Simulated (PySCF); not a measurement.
**BH10NSi2: core binding energies at several levels of theory**

Aim: compute the core binding energies of BH10NSi2 (`[NH3+][BH2-][SiH2][SiH3]`) at several levels, and see how far they spread and what each costs.

Programs: PySCF 2.14.0, with density-fitted response routines of our own. Each step states its level of theory. These are calculated values for one molecule in the gas phase, unless marked as measured. Atoms count from 0, in the outputs and in this text.

## 1. The starting structure

14 atoms, charge 0, multiplicity 1; geometry from: GFN2-xTB. The atoms were then displaced at random by about 0.01 Å, so the start is not that level's minimum.

Bonds of the start (Å): N0–B1 1.63, B1–Si2 1.97, Si2–Si3 2.35, N0–H4 1.04, N0–H5 1.03, N0–H6 1.01, B1–H7 1.18, B1–H8 1.20, Si2–H9 1.48, Si2–H10 1.48, Si3–H11 1.47, Si3–H12 1.53, Si3–H13 1.42.

## 2. Relaxing the molecule at PBE0-D3(BJ)/def2-SVP

Job settings and geometry (Å):

```
{"job": {"xc": "PBE0", "basis": "def2-SVP", "d3": "d3bj", "grid": 1, "shake": 0.01, "kind": "geom"}, "charge": 0, "multiplicity": 1}
N     -1.709850     0.212420     0.425710
B     -1.076760    -0.994130    -0.476760
Si     0.683910    -0.341370    -1.085680
Si     1.922700     0.618790     0.669330
H     -1.891670     1.033810    -0.189930
H     -2.615920    -0.062820     0.819000
H     -1.073150     0.494560     1.162460
H     -1.845970    -1.188440    -1.349960
H     -1.009510    -1.912200     0.294750
H      0.640750     0.748260    -2.083250
H      1.609470    -1.296760    -1.725480
H      2.351640    -0.322490     1.707960
H      0.975090     1.537320     1.441550
H      3.032100     1.457960     0.382540
```

On the command line:

```console
OMP_NUM_THREADS=1 python probes_run.py task.json out
```

The driver reads the jobs from task.json and runs them one after another.

The program printed:

```text
step   0  E = -664.00868531  max force = 0.031619
step   1  E = -664.01574049  max force = 0.005182
step   2  E = -664.01604641  max force = 0.001709
step   3  E = -664.01612805  max force = 0.001048
step   4  E = -664.01615892  max force = 0.000616
step   5  E = -664.01619505  max force = 0.000757
step   6  E = -664.01622730  max force = 0.000779
step   7  E = -664.01624910  max force = 0.000491
step   8  E = -664.01625604  max force = 0.000256
optimisation converged
```

It took 40 s on 1 thread of Arm Neoverse V1, shared host; peak memory 0.48 GiB.

The steps of the relaxation:

| step | energy from step 0 (eV) | largest force component (eV/Å) |
| --- | --- | --- |
| 0 | 0.0000 | 1.6259 |
| 1 | -0.1920 | 0.2665 |
| 2 | -0.2003 | 0.0879 |
| 3 | -0.2025 | 0.0539 |
| 4 | -0.2034 | 0.0317 |
| 5 | -0.2044 | 0.0389 |
| 6 | -0.2052 | 0.0401 |
| 7 | -0.2058 | 0.0252 |
| 8 | -0.2060 | 0.0132 |

Distances of close pairs at the start and the end, largest changes first:

| bond | before (Å) | after (Å) | change (Å) |
| --- | --- | --- | --- |
| Si3–H13 | 1.420 | 1.498 | +0.077 |
| B1–Si2 | 1.974 | 2.031 | +0.057 |
| B1–H7 | 1.180 | 1.221 | +0.042 |
| Si3–H11 | 1.466 | 1.498 | +0.033 |
| Si2–H9 | 1.478 | 1.509 | +0.031 |
| Si2–H10 | 1.476 | 1.499 | +0.023 |
| B1–H8 | 1.201 | 1.222 | +0.021 |
| N0–H4 | 1.042 | 1.022 | -0.021 |

The end geometry stands in the next job.

| at the end point | value |
| --- | --- |
| point group (found at 0.08 Å tolerance) | C1 |
| rotational constants (GHz, main isotopes) | 5.328, 2.295, 1.775 |
| dipole moment (D) | 5.45 |

## 3. X-ray photoelectron lines: SCAN, X2C

Job settings and geometry (Å):

```
{"job": {"kind": "xps"}, "charge": 0, "multiplicity": 1}
N     -1.777668     0.208048     0.371378
B     -1.028840    -0.983469    -0.441563
Si     0.751176    -0.277301    -1.117442
Si     1.895997     0.644160     0.720368
H     -2.033784     0.981333    -0.245245
H     -2.635053    -0.132619     0.809328
H     -1.181038     0.595154     1.108319
H     -1.782551    -1.317267    -1.342953
H     -0.836828    -1.879709     0.367119
H      0.662331     0.851215    -2.115792
H      1.641689    -1.315573    -1.730583
H      2.410620    -0.412363     1.650084
H      0.898067     1.437308     1.538295
H      3.016135     1.592188     0.421849
```

Level: delta-SCF UKS SCAN, pcX-2 on the ionised atom, pcseg-1 elsewhere, spin-free X2C.

The program printed:

```text
ground state, core basis on atom 0 (N), 145 functions
  cycle   1  E = -665.63040020  |g| = 3.71e-01
  cycle   2  E = -665.62046824  |g| = 4.21e-01
  cycle   3  E = -665.67814007  |g| = 6.53e-02
  cycle   4  E = -665.67950200  |g| = 2.35e-02
  cycle   5  E = -665.67963963  |g| = 7.32e-03
  cycle   6  E = -665.67965374  |g| = 1.53e-03
  cycle   7  E = -665.67965592  |g| = 3.33e-04
  E(ground) = -665.74401668 Eh
hole in N 1s of atom 0
  cycle   1  E = -649.99300997  |g| = 1.85e+00
  cycle   2  E = -642.66583979  |g| = 3.48e+00
  cycle   3  E = -650.37916198  |g| = 5.40e-01
  cycle   4  E = -650.55617807  |g| = 3.54e-01
  cycle   5  E = -650.66858827  |g| = 9.08e-02
  cycle   6  E = -650.67434158  |g| = 2.85e-02
  cycle   7  E = -650.67484257  |g| = 8.29e-03
  cycle   8  E = -650.67489912  |g| = 1.95e-03
  cycle   9  E = -650.67490234  |g| = 7.17e-04
  cycle  10  E = -650.67490322  |g| = 2.97e-04
  E(ion) = -650.73916314 Eh   <S^2> = 0.7654   hole on atom = 1.000   binding energy = 408.303 eV
ground state, core basis on atom 1 (B), 145 functions
  cycle   1  E = -665.65911831  |g| = 4.90e-02
  cycle   2  E = -665.65901577  |g| = 2.84e-02
  cycle   3  E = -665.65917554  |g| = 1.66e-02
  cycle   4  E = -665.65927094  |g| = 1.74e-03
  cycle   5  E = -665.65927230  |g| = 3.94e-04
  E(ground) = -665.72740777 Eh
hole in B 1s of atom 1
  cycle   1  E = -658.09703538  |g| = 1.17e+00
  cycle   2  E = -656.60314753  |g| = 1.80e+00
  cycle   3  E = -658.42989836  |g| = 3.86e-01
  cycle   4  E = -658.51156932  |g| = 1.91e-01
  cycle   5  E = -658.52641901  |g| = 6.75e-02
  cycle   6  E = -658.52853264  |g| = 1.22e-02
  cycle   7  E = -658.52863736  |g| = 5.44e-03
  cycle   8  E = -658.52866891  |g| = 1.93e-03
  cycle   9  E = -658.52867312  |g| = 7.80e-04
  cycle  10  E = -658.52867363  |g| = 3.31e-04
  E(ion) = -658.59796614 Eh   <S^2> = 0.7732   hole on atom = 1.000   binding energy = 194.002 eV
ground state, core basis on atom 2 (Si), 156 functions
  cycle   1  E = -665.75874033  |g| = 2.86e-01
  cycle   2  E = -665.75877366  |g| = 3.22e-02
  cycle   3  E = -665.75872797  |g| = 2.63e-02
  cycle   4  E = -665.75888206  |g| = 6.08e-03
  cycle   5  E = -665.75889427  |g| = 6.50e-04
  cycle   6  E = -665.75889452  |g| = 1.49e-04
  E(ground) = -665.78345334 Eh
hole in Si 1s of atom 2
  cycle   1  E = -596.87460316  |g| = 4.35e+00
  cycle   2  E = -597.02287713  |g| = 2.11e+00
  cycle   3  E = -597.62281986  |g| = 6.89e-01
  cycle   4  E = -597.91048671  |g| = 2.37e-01
  cycle   5  E = -597.94929534  |g| = 3.99e-02
  cycle   6  E = -597.94952277  |g| = 3.02e-02
  cycle   7  E = -597.94991854  |g| = 6.66e-03
  cycle   8  E = -597.94993932  |g| = 2.28e-03
  cycle   9  E = -597.94994314  |g| = 6.30e-04
  cycle  10  E = -597.94994298  |g| = 3.39e-04
  E(ion) = -597.98282511 Eh   <S^2> = 0.7528   hole on atom = 1.000   binding energy = 1844.949 eV
hole in Si 2p of atom 2
  cycle   1  E = -661.53351697  |g| = 1.24e+00
  cycle   2  E = -661.39626071  |g| = 1.09e+00
  cycle   3  E = -661.83977565  |g| = 2.03e-01
  cycle   4  E = -661.86877914  |g| = 6.66e-02
  cycle   5  E = -661.87156124  |g| = 2.06e-02
  cycle   6  E = -661.87173260  |g| = 6.94e-03
  cycle   7  E = -661.87175411  |g| = 1.49e-03
  cycle   8  E = -661.87175532  |g| = 5.87e-04
  cycle   9  E = -661.87175647  |g| = 2.54e-04
  E(ion) = -661.90865552 Eh   <S^2> = 0.7526   hole on atom = 1.002   binding energy = 105.439 eV
  2p3/2 = 105.263 eV   2p1/2 = 105.887 eV
ground state, core basis on atom 3 (Si), 156 functions
  cycle   1  E = -665.75888253  |g| = 2.87e-01
  cycle   2  E = -665.75898327  |g| = 3.08e-02
  cycle   3  E = -665.75899487  |g| = 1.99e-02
  cycle   4  E = -665.75907954  |g| = 4.15e-03
  cycle   5  E = -665.75908434  |g| = 3.75e-04
  E(ground) = -665.78351645 Eh
hole in Si 1s of atom 3
  cycle   1  E = -596.85302583  |g| = 4.35e+00
  cycle   2  E = -596.70385400  |g| = 2.20e+00
  cycle   3  E = -597.36835838  |g| = 8.38e-01
  cycle   4  E = -597.86018444  |g| = 2.88e-01
  cycle   5  E = -597.91886392  |g| = 8.70e-02
  cycle   6  E = -597.92287438  |g| = 3.51e-02
  cycle   7  E = -597.92370670  |g| = 7.68e-03
  cycle   8  E = -597.92373974  |g| = 3.73e-03
  cycle   9  E = -597.92374782  |g| = 9.40e-04
  cycle  10  E = -597.92374741  |g| = 2.68e-04
  E(ion) = -597.95587126 Eh   <S^2> = 0.7525   hole on atom = 1.000   binding energy = 1845.684 eV
hole in Si 2p of atom 3
  cycle   1  E = -661.51161900  |g| = 1.23e+00
  cycle   2  E = -661.23779561  |g| = 1.16e+00
  cycle   3  E = -661.77920652  |g| = 2.81e-01
  cycle   4  E = -661.83986240  |g| = 9.60e-02
  cycle   5  E = -661.84563495  |g| = 3.59e-02
  cycle   6  E = -661.84651620  |g| = 6.40e-03
  cycle   7  E = -661.84653871  |g| = 3.20e-03
  cycle   8  E = -661.84654561  |g| = 9.60e-04
  cycle   9  E = -661.84654633  |g| = 3.24e-04
  E(ion) = -661.88242701 Eh   <S^2> = 0.7527   hole on atom = 1.002   binding energy = 106.154 eV
  2p3/2 = 105.966 eV   2p1/2 = 106.590 eV
```

Wall time 35 s (1 thread of Arm Neoverse V1, shared host); peak memory 0.58 GiB.

Binding energies by hole, beside the orbital energy of the ground state; the difference holds orbital relaxation and, for a density functional, its self-interaction error:

| hole | stands for | environment | ΔSCF (eV; 2p as the shell's mean) | −ε (eV) | ⟨S²⟩ |
| --- | --- | --- | --- | --- | --- |
| N1s on N0 | N0 | donor nitrogen of a Lewis adduct | 408.30 | 388.7 | 0.765 |
| B1s on B1 | B1 | boron bonded to N, Si, 2 H | 194.00 | 178.8 | 0.773 |
| Si1s on Si2 | Si2 | silicon bonded to B, Si, 2 H | 1844.95 | 1792.2 | 0.753 |
| Si2p on Si2 | Si2 | silicon bonded to B, Si, 2 H | 105.47 | 95.1 | 0.753 |
| Si1s on Si3 | Si3 | silicon bonded to Si, 3 H | 1845.68 | 1792.8 | 0.752 |
| Si2p on Si3 | Si3 | silicon bonded to Si, 3 H | 106.17 | 95.7 | 0.753 |

With the spin-orbit splitting: Si2 2p3/2 105.26, 2p1/2 105.89 eV; Si3 2p3/2 105.97, 2p1/2 106.59 eV. The table gives each 2p level as the mean over the whole 2p shell (two parts 2p3/2, one part 2p1/2), which differs a little from the single hole in the log.

## 4. Core-electron binding energies: B3LYP, X2C

Same as in step 3 but for these lines:

```diff
@@ -1,2 +1,2 @@
-{"job": {"kind": "xps"}, "charge": 0, "multiplicity": 1}
+{"job": {"kind": "xps", "xc": "B3LYP"}, "charge": 0, "multiplicity": 1}
 N     -1.777668     0.208048     0.371378
```

With the program's defaults for keys left out, this is: delta-SCF UKS B3LYP, pcX-2 on the ionised atom, pcseg-1 elsewhere, spin-free X2C.

The program printed:

```text
ground state, core basis on atom 0 (N), 145 functions
  cycle   1  E = -665.73935474  |g| = 3.50e-01
  cycle   2  E = -665.74503407  |g| = 3.36e-01
  cycle   3  E = -665.78204592  |g| = 5.39e-02
  cycle   4  E = -665.78286801  |g| = 2.17e-02
  cycle   5  E = -665.78297083  |g| = 4.95e-03
  cycle   6  E = -665.78297902  |g| = 9.95e-04
  cycle   7  E = -665.78297773  |g| = 1.72e-04
  E(ground) = -665.78258003 Eh
hole in N 1s of atom 0
  cycle   1  E = -650.10576408  |g| = 1.86e+00
  cycle   2  E = -646.34330169  |g| = 2.89e+00
  cycle   3  E = -650.57167322  |g| = 4.92e-01
  cycle   4  E = -650.74637695  |g| = 2.06e-01
  cycle   5  E = -650.77851658  |g| = 5.73e-02
  cycle   6  E = -650.78071957  |g| = 1.26e-02
  cycle   7  E = -650.78081685  |g| = 4.68e-03
  cycle   8  E = -650.78083232  |g| = 1.37e-03
  cycle   9  E = -650.78083475  |g| = 4.25e-04
  E(ion) = -650.78041694 Eh   <S^2> = 0.7587   hole on atom = 1.000   binding energy = 408.230 eV
ground state, core basis on atom 1 (B), 145 functions
  cycle   1  E = -665.76656067  |g| = 3.45e-02
  cycle   2  E = -665.76654439  |g| = 1.84e-02
  cycle   3  E = -665.76658714  |g| = 1.19e-02
  cycle   4  E = -665.76661651  |g| = 1.26e-03
  cycle   5  E = -665.76661683  |g| = 2.17e-04
  E(ground) = -665.76642148 Eh
hole in B 1s of atom 1
  cycle   1  E = -658.18882163  |g| = 1.18e+00
  cycle   2  E = -657.72666552  |g| = 1.40e+00
  cycle   3  E = -658.60055377  |g| = 2.22e-01
  cycle   4  E = -658.62615919  |g| = 7.24e-02
  cycle   5  E = -658.62826396  |g| = 2.87e-02
  cycle   6  E = -658.62863103  |g| = 3.81e-03
  cycle   7  E = -658.62864121  |g| = 1.11e-03
  cycle   8  E = -658.62864304  |g| = 4.15e-04
  E(ion) = -658.62849855 Eh   <S^2> = 0.7596   hole on atom = 1.000   binding energy = 194.233 eV
ground state, core basis on atom 2 (Si), 156 functions
  cycle   1  E = -665.83563126  |g| = 1.62e-01
  cycle   2  E = -665.83569667  |g| = 2.96e-02
  cycle   3  E = -665.83572289  |g| = 1.75e-02
  cycle   4  E = -665.83577932  |g| = 3.36e-03
  cycle   5  E = -665.83578457  |g| = 4.56e-04
  E(ground) = -665.83548994 Eh
hole in Si 1s of atom 2
  cycle   1  E = -596.99074761  |g| = 4.39e+00
  cycle   2  E = -597.30415689  |g| = 2.02e+00
  cycle   3  E = -597.89120761  |g| = 5.73e-01
  cycle   4  E = -598.06141720  |g| = 1.94e-01
  cycle   5  E = -598.08639962  |g| = 2.50e-02
  cycle   6  E = -598.08655509  |g| = 1.58e-02
  cycle   7  E = -598.08666039  |g| = 1.64e-03
  cycle   8  E = -598.08666108  |g| = 4.78e-04
  E(ion) = -598.08635777 Eh   <S^2> = 0.7519   hole on atom = 1.000   binding energy = 1843.548 eV
hole in Si 2p of atom 2
  cycle   1  E = -661.61927126  |g| = 1.23e+00
  cycle   2  E = -661.59878828  |g| = 1.01e+00
  cycle   3  E = -661.94881077  |g| = 1.39e-01
  cycle   4  E = -661.96170797  |g| = 5.00e-02
  cycle   5  E = -661.96319034  |g| = 1.56e-02
  cycle   6  E = -661.96329292  |g| = 1.66e-03
  cycle   7  E = -661.96329409  |g| = 6.12e-04
  cycle   8  E = -661.96329460  |g| = 2.06e-04
  E(ion) = -661.96305469 Eh   <S^2> = 0.7523   hole on atom = 1.002   binding energy = 105.374 eV
  2p3/2 = 105.208 eV   2p1/2 = 105.829 eV
ground state, core basis on atom 3 (Si), 156 functions
  cycle   1  E = -665.83609614  |g| = 1.63e-01
  cycle   2  E = -665.83618793  |g| = 3.05e-02
  cycle   3  E = -665.83623099  |g| = 1.62e-02
  cycle   4  E = -665.83627077  |g| = 2.33e-03
  cycle   5  E = -665.83627441  |g| = 3.39e-04
  E(ground) = -665.83590921 Eh
hole in Si 1s of atom 3
  cycle   1  E = -596.96891926  |g| = 4.39e+00
  cycle   2  E = -597.22572750  |g| = 2.03e+00
  cycle   3  E = -597.82886332  |g| = 6.02e-01
  cycle   4  E = -598.02733640  |g| = 2.11e-01
  cycle   5  E = -598.05850192  |g| = 4.13e-02
  cycle   6  E = -598.05949252  |g| = 1.32e-02
  cycle   7  E = -598.05960877  |g| = 2.96e-03
  cycle   8  E = -598.05961289  |g| = 8.69e-04
  cycle   9  E = -598.05961274  |g| = 2.57e-04
  E(ion) = -598.05922252 Eh   <S^2> = 0.7519   hole on atom = 1.000   binding energy = 1844.298 eV
hole in Si 2p of atom 3
  cycle   1  E = -661.59625413  |g| = 1.22e+00
  cycle   2  E = -661.54717654  |g| = 1.02e+00
  cycle   3  E = -661.91142946  |g| = 1.72e-01
  cycle   4  E = -661.93202069  |g| = 6.42e-02
  cycle   5  E = -661.93480336  |g| = 1.92e-02
  cycle   6  E = -661.93504878  |g| = 2.36e-03
  cycle   7  E = -661.93505205  |g| = 1.36e-03
  cycle   8  E = -661.93505218  |g| = 4.16e-04
  E(ion) = -661.93467307 Eh   <S^2> = 0.7525   hole on atom = 1.002   binding energy = 106.158 eV
  2p3/2 = 105.932 eV   2p1/2 = 106.551 eV
```

It took 38 s on 1 thread of Arm Neoverse V1, shared host; peak memory 0.74 GiB.

The holes in one table. −ε is the ground-state orbital energy:

| hole | stands for | environment | ΔSCF (eV; 2p as the shell's mean) | −ε (eV) | ⟨S²⟩ |
| --- | --- | --- | --- | --- | --- |
| N1s on N0 | N0 | donor nitrogen of a Lewis adduct | 408.23 | 392.5 | 0.759 |
| B1s on B1 | B1 | boron bonded to N, Si, 2 H | 194.23 | 182.5 | 0.760 |
| Si1s on Si2 | Si2 | silicon bonded to B, Si, 2 H | 1843.55 | 1801.7 | 0.752 |
| Si2p on Si2 | Si2 | silicon bonded to B, Si, 2 H | 105.42 | 97.7 | 0.752 |
| Si1s on Si3 | Si3 | silicon bonded to Si, 3 H | 1844.30 | 1802.3 | 0.752 |
| Si2p on Si3 | Si3 | silicon bonded to Si, 3 H | 106.14 | 98.3 | 0.753 |

With the spin-orbit splitting: Si2 2p3/2 105.21, 2p1/2 105.83 eV; Si3 2p3/2 105.93, 2p1/2 106.55 eV. The table gives each 2p level as the mean over the whole 2p shell (two parts 2p3/2, one part 2p1/2), which differs a little from the single hole in the log.

## 5. Core holes by ΔSCF: PBE0, X2C

Same as in step 4 but for these lines:

```diff
@@ -1,2 +1,2 @@
-{"job": {"kind": "xps", "xc": "B3LYP"}, "charge": 0, "multiplicity": 1}
+{"job": {"kind": "xps", "xc": "PBE0"}, "charge": 0, "multiplicity": 1}
 N     -1.777668     0.208048     0.371378
```

Method: delta-SCF UKS PBE0, pcX-2 on the ionised atom, pcseg-1 elsewhere, spin-free X2C.

The program printed:

```text
ground state, core basis on atom 0 (N), 145 functions
  cycle   1  E = -665.33570949  |g| = 3.23e-01
  cycle   2  E = -665.34743132  |g| = 2.73e-01
  cycle   3  E = -665.37313755  |g| = 4.15e-02
  cycle   4  E = -665.37370301  |g| = 1.45e-02
  cycle   5  E = -665.37375368  |g| = 4.54e-03
  cycle   6  E = -665.37375741  |g| = 8.31e-04
  cycle   7  E = -665.37375895  |g| = 1.43e-04
  E(ground) = -665.37344761 Eh
hole in N 1s of atom 0
  cycle   1  E = -649.71270675  |g| = 1.86e+00
  cycle   2  E = -648.28018207  |g| = 2.26e+00
  cycle   3  E = -650.26651866  |g| = 4.33e-01
  cycle   4  E = -650.37510599  |g| = 1.35e-01
  cycle   5  E = -650.38797578  |g| = 3.91e-02
  cycle   6  E = -650.38892556  |g| = 6.85e-03
  cycle   7  E = -650.38896077  |g| = 2.91e-03
  cycle   8  E = -650.38896690  |g| = 1.18e-03
  cycle   9  E = -650.38896881  |g| = 3.22e-04
  E(ion) = -650.38865085 Eh   <S^2> = 0.7607   hole on atom = 1.000   binding energy = 407.757 eV
ground state, core basis on atom 1 (B), 145 functions
  cycle   1  E = -665.35665499  |g| = 4.75e-02
  cycle   2  E = -665.35663355  |g| = 2.15e-02
  cycle   3  E = -665.35667964  |g| = 1.55e-02
  cycle   4  E = -665.35672826  |g| = 1.10e-03
  cycle   5  E = -665.35672797  |g| = 1.50e-04
  E(ground) = -665.35660076 Eh
hole in B 1s of atom 1
  cycle   1  E = -657.80377090  |g| = 1.18e+00
  cycle   2  E = -657.48628452  |g| = 1.27e+00
  cycle   3  E = -658.21571189  |g| = 2.16e-01
  cycle   4  E = -658.23989747  |g| = 6.82e-02
  cycle   5  E = -658.24174984  |g| = 2.36e-02
  cycle   6  E = -658.24200841  |g| = 3.31e-03
  cycle   7  E = -658.24201880  |g| = 1.20e-03
  cycle   8  E = -658.24202023  |g| = 4.42e-04
  E(ion) = -658.24191778 Eh   <S^2> = 0.7644   hole on atom = 1.000   binding energy = 193.600 eV
ground state, core basis on atom 2 (Si), 156 functions
  cycle   1  E = -665.42601126  |g| = 2.07e-01
  cycle   2  E = -665.42605565  |g| = 1.89e-02
  cycle   3  E = -665.42606669  |g| = 1.16e-02
  cycle   4  E = -665.42608495  |g| = 1.32e-03
  cycle   5  E = -665.42608537  |g| = 1.33e-04
  E(ground) = -665.42584903 Eh
hole in Si 1s of atom 2
  cycle   1  E = -596.61044182  |g| = 4.39e+00
  cycle   2  E = -597.04104578  |g| = 1.89e+00
  cycle   3  E = -597.56017331  |g| = 4.98e-01
  cycle   4  E = -597.68832166  |g| = 1.60e-01
  cycle   5  E = -597.70536136  |g| = 2.04e-02
  cycle   6  E = -597.70548005  |g| = 1.14e-02
  cycle   7  E = -597.70553542  |g| = 1.23e-03
  cycle   8  E = -597.70553550  |g| = 3.92e-04
  E(ion) = -597.70528916 Eh   <S^2> = 0.7520   hole on atom = 1.000   binding energy = 1842.770 eV
hole in Si 2p of atom 2
  cycle   1  E = -661.22103790  |g| = 1.23e+00
  cycle   2  E = -661.25669367  |g| = 9.31e-01
  cycle   3  E = -661.55232482  |g| = 1.24e-01
  cycle   4  E = -661.56264472  |g| = 4.28e-02
  cycle   5  E = -661.56373160  |g| = 1.29e-02
  cycle   6  E = -661.56380217  |g| = 1.53e-03
  cycle   7  E = -661.56380333  |g| = 6.09e-04
  cycle   8  E = -661.56380407  |g| = 2.24e-04
  E(ion) = -661.56361688 Eh   <S^2> = 0.7528   hole on atom = 1.002   binding energy = 105.097 eV
  2p3/2 = 104.930 eV   2p1/2 = 105.548 eV
ground state, core basis on atom 3 (Si), 156 functions
  cycle   1  E = -665.42623237  |g| = 2.07e-01
  cycle   2  E = -665.42628694  |g| = 1.95e-02
  cycle   3  E = -665.42629976  |g| = 1.15e-02
  cycle   4  E = -665.42631748  |g| = 1.21e-03
  cycle   5  E = -665.42631757  |g| = 1.14e-04
  E(ground) = -665.42603129 Eh
hole in Si 1s of atom 3
  cycle   1  E = -596.58872602  |g| = 4.38e+00
  cycle   2  E = -596.99649969  |g| = 1.89e+00
  cycle   3  E = -597.52103569  |g| = 5.08e-01
  cycle   4  E = -597.65860018  |g| = 1.69e-01
  cycle   5  E = -597.67865581  |g| = 2.96e-02
  cycle   6  E = -597.67917007  |g| = 8.67e-03
  cycle   7  E = -597.67922125  |g| = 1.88e-03
  cycle   8  E = -597.67922333  |g| = 6.02e-04
  cycle   9  E = -597.67922357  |g| = 2.28e-04
  E(ion) = -597.67891801 Eh   <S^2> = 0.7520   hole on atom = 1.000   binding energy = 1843.493 eV
hole in Si 2p of atom 3
  cycle   1  E = -661.19804792  |g| = 1.22e+00
  cycle   2  E = -661.22132536  |g| = 9.26e-01
  cycle   3  E = -661.51907430  |g| = 1.47e-01
  cycle   4  E = -661.53401043  |g| = 5.30e-02
  cycle   5  E = -661.53592953  |g| = 1.46e-02
  cycle   6  E = -661.53607018  |g| = 1.86e-03
  cycle   7  E = -661.53607246  |g| = 1.09e-03
  cycle   8  E = -661.53607355  |g| = 4.04e-04
  E(ion) = -661.53577608 Eh   <S^2> = 0.7531   hole on atom = 1.002   binding energy = 105.859 eV
  2p3/2 = 105.635 eV   2p1/2 = 106.251 eV
```

It took 37 s on 1 thread of Arm Neoverse V1, shared host; peak memory 0.74 GiB.

The holes in one table. −ε is the ground-state orbital energy:

| hole | stands for | environment | ΔSCF (eV; 2p as the shell's mean) | −ε (eV) | ⟨S²⟩ |
| --- | --- | --- | --- | --- | --- |
| N1s on N0 | N0 | donor nitrogen of a Lewis adduct | 407.76 | 394.3 | 0.761 |
| B1s on B1 | B1 | boron bonded to N, Si, 2 H | 193.60 | 183.4 | 0.764 |
| Si1s on Si2 | Si2 | silicon bonded to B, Si, 2 H | 1842.77 | 1805.5 | 0.752 |
| Si2p on Si2 | Si2 | silicon bonded to B, Si, 2 H | 105.14 | 98.5 | 0.753 |
| Si1s on Si3 | Si3 | silicon bonded to Si, 3 H | 1843.49 | 1806.1 | 0.752 |
| Si2p on Si3 | Si3 | silicon bonded to Si, 3 H | 105.84 | 99.0 | 0.753 |

With the spin-orbit splitting: Si2 2p3/2 104.93, 2p1/2 105.55 eV; Si3 2p3/2 105.64, 2p1/2 106.25 eV. The table gives each 2p level as the mean over the whole 2p shell (two parts 2p3/2, one part 2p1/2), which differs a little from the single hole in the log.

[end of part 1 of 3]
